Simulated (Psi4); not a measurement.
**BH3O3 (boric acid) at HF/def2-SVPD**

Aim: the vertical electron affinity of BH3O3 (boric acid) at HF/def2-SVPD, from 2 runs. 

The calculation is run with Psi4 1.11.

1 further run of the same task is left out (set aside as unsound or not needed).

## 1. The structure to begin with

The species is BH3O3 (7 atoms), meant as a singlet with charge 0. As SMILES, `OB(O)O`. The coordinates come from a PBE0-D4/def2-TZVP relaxation.

Bond lengths: O1–B2 1.366 Å, B2–O3 1.366 Å, B2–O4 1.366 Å, O1–H5 0.960 Å, O3–H6 0.960 Å, O4–H7 0.959 Å. Angles: O1–B2–O3 120.0°, O1–B2–O4 120.0°, O3–B2–O4 120.0°, B2–O1–H5 112.2°, B2–O3–H6 112.2°, B2–O4–H7 112.2°.

## 2. The energy at HF/def2-SVPD

bh3o3.inp

```
memory 2200 MB

molecule {
  0 1
  O     -1.329950    -0.251650     0.184550
  B      0.000000     0.000000    -0.000010
  O      0.430260     1.279290    -0.210830
  O      0.899670    -1.027640     0.026210
  H     -1.506600    -1.184610     0.322580
  H     -0.292710     1.910130    -0.207270
  H      1.799320    -0.725540    -0.115220
  units angstrom
  symmetry c1
}

set {
  basis def2-SVPD
  puream true
  e_convergence 1e-09
  d_convergence 1e-08
  scf_type pk
}

E, wfn = energy("hf", return_wfn=True)
oeprop(wfn, "MULLIKEN_CHARGES", "DIPOLE", "MAYER_INDICES")
```

Run with:

```
psi4 -i bh3o3.inp -o bh3o3.out -n 1
```

bh3o3.out:

```text
[...]
  Running in c1 symmetry.
[...]
  Nuclear repulsion =  116.439590226249052
[...]
  Multiplicity = 1
[...]
  Nalpha       = 16
  Nbeta        = 16
[...]
    Number of basis functions: 113
[...]
   @RHF iter   1:  -250.84799861210388   -9.01521e-01   5.91626e-03 DIIS/ADIIS
[...]
   @RHF iter  10:  -251.02473532050143   -7.95808e-12   6.75568e-09 DIIS
[...]
    Orbital Energies [Eh]
    ---------------------
    Doubly Occupied:
       1A    -20.572599     2A    -20.572598     3A    -20.572541
       4A     -7.678748     5A     -1.391003     6A     -1.336737
       7A     -1.336733     8A     -0.782095     9A     -0.745996
      10A     -0.745989    11A     -0.606627    12A     -0.579550
      13A     -0.579546    14A     -0.567151    15A     -0.513033
      16A     -0.513031
[...]
  @RHF Final Energy:  -251.02473532050143
   => Energetics <=
    Nuclear Repulsion Energy =            116.4395902262490523
    One-Electron Energy =                -576.7406988394849350
    Two-Electron Energy =                 209.2763732927344620
    Total Energy =                       -251.0247353205014349
[...]
 Multipole Moments:
 ------------------------------------------------------------------------------------
     Multipole            Electronic (a.u.)      Nuclear  (a.u.)        Total (a.u.)
 ------------------------------------------------------------------------------------
 L = 1.  Multiply by 2.5417464519 to convert [e a0] to [Debye]
 Dipole X            :          0.0000256            0.0000186            0.0000442
 Dipole Y            :          0.0000043           -0.0000181           -0.0000138
 Dipole Z            :         -0.0000019            0.0001280            0.0001261
 Magnitude           :                                                    0.0001343
[...]
  Mulliken Charges: (a.u.)
   Center  Symbol    Alpha    Beta     Spin     Total
       1     O     4.32570  4.32570  0.00000 -0.65139
       2     B     1.86643  1.86643  0.00000  1.26714
       3     O     4.32570  4.32570  0.00000 -0.65139
       4     O     4.32568  4.32568  0.00000 -0.65137
       5     H     0.38549  0.38549  0.00000  0.22902
       6     H     0.38550  0.38550  0.00000  0.22901
       7     H     0.38551  0.38551  0.00000  0.22899
   Total alpha = 16.00000, Total beta = 16.00000, Total charge = -0.00000
  Mayer Bond Indices:
[...]
```

It took 3.3 s on 1 thread of Intel Xeon 6975P-C (Granite Rapids), shared host; peak memory 0.49 GiB.

## 3. The doublet anion, same level

calc.dat

```
memory 2.2 GB

molecule molecule1 {
  -1 2
  O     -2.51324126    -0.47554958     0.34874896
  B      0.00000000     0.00000000    -0.00001890
  O      0.81307356     2.41750773    -0.39841096
  O      1.70012990    -1.94195815     0.04952972
  H     -2.84706138    -2.23858846     0.60958785
  H     -0.55314173     3.60962256    -0.39168353
  H      3.40022201    -1.37107189    -0.21773424
  units au
  symmetry c1
  no_reorient
  no_com
}

set {
  basis def2-SVPD
  reference uhf
  puream true
  e_convergence 1e-09
  d_convergence 1e-08
  scf_type pk
  maxiter 100
}

E, wfn = energy("hf", return_wfn=True)
```

Run with:

```
psi4 calc.dat calc.out -n 1
```

calc.out:

```text
[...]
  Running in c1 symmetry.
[...]
  Nuclear repulsion =  116.439590406713847
[...]
  Multiplicity = 2
[...]
  Nalpha       = 17
  Nbeta        = 16
[...]
    Number of basis functions: 113
[...]
   @UHF iter   1:  -250.72917188098040   -7.82695e-01   6.34852e-03 DIIS/ADIIS
[...]
   @UHF iter  13:  -250.97036162258479   -5.96856e-12   2.34188e-09 DIIS
[...]
   @S^2 Observed:                7.505118663E-01
[...]
    Orbital Energies [Eh]
    ---------------------
    Alpha Occupied:
       1A    -20.415035     2A    -20.415034     3A    -20.414977
       4A     -7.520939     5A     -1.234408     6A     -1.180662
       7A     -1.180658     8A     -0.625287     9A     -0.588384
      10A     -0.588377    11A     -0.448754    12A     -0.422686
      13A     -0.422682    14A     -0.409234    15A     -0.354369
      16A     -0.354367    17A      0.053801
    Alpha Virtual:
      18A      0.216154    19A      0.216156    20A      0.256536
      21A      0.285651    22A      0.285651    23A      0.295112
      24A      0.333783    25A      0.337143    26A      0.337145
[...]
  @UHF Final Energy:  -250.97036162258479
   => Energetics <=
    Nuclear Repulsion Energy =            116.4395904067138474
    One-Electron Energy =                -581.7291733226751376
    Two-Electron Energy =                 214.3192212933765290
    Total Energy =                       -250.9703616225847895
  UHF NO Occupations:
  HONO-2 :   15  A 1.9999465
  HONO-1 :   16  A 1.9999067
[...]
 Multipole Moments:
 ------------------------------------------------------------------------------------
     Multipole            Electronic (a.u.)      Nuclear  (a.u.)        Total (a.u.)
 ------------------------------------------------------------------------------------
 L = 1.  Multiply by 2.5417464519 to convert [e a0] to [Debye]
 Dipole X            :          0.0002856           -0.0002835            0.0000021
 Dipole Y            :          0.0000269           -0.0000378           -0.0000109
 Dipole Z            :          0.0009743           -0.0009827           -0.0000084
 Magnitude           :                                                    0.0000139
[...]
```

It took 3.9 s on 1 thread of Intel Xeon 6975P-C (Granite Rapids), shared host; peak memory 0.5 GiB.

## 4. What came out

At HF/def2-SVPD:

```
                                         quantity          value
                      singlet BH3O3: total energy  -251.02474 Eh
                     singlet BH3O3: dipole moment         0.00 D
                       singlet BH3O3: HOMO energy      -13.96 eV
                       singlet BH3O3: LUMO energy        1.49 eV
                     singlet BH3O3: HOMO–LUMO gap       15.45 eV
                      doublet anion: total energy  -250.97036 Eh
doublet anion: HOMO energy (highest over α and β)        1.46 eV
 doublet anion: LUMO energy (lowest over α and β)        5.19 eV
                              doublet anion: ⟨S²⟩          0.751
vertical electron affinity (to the doublet anion)      -1.480 eV
```

**Reading.** The anion lies 1.48 eV (143 kJ/mol) above the neutral: the electron isn't bound at this level, and such a value depends on the basis. Hartree–Fock misses the correlation that binds many anions. Mulliken charges (singlet BH3O3) run from -0.65 on O1 to +1.27 on B2; in a basis this large or diffuse they mean little. The HOMO (doublet anion) lies at positive energy, 1.46 eV: the electron is unbound at this level or held by a compact basis; values depend on the basis.
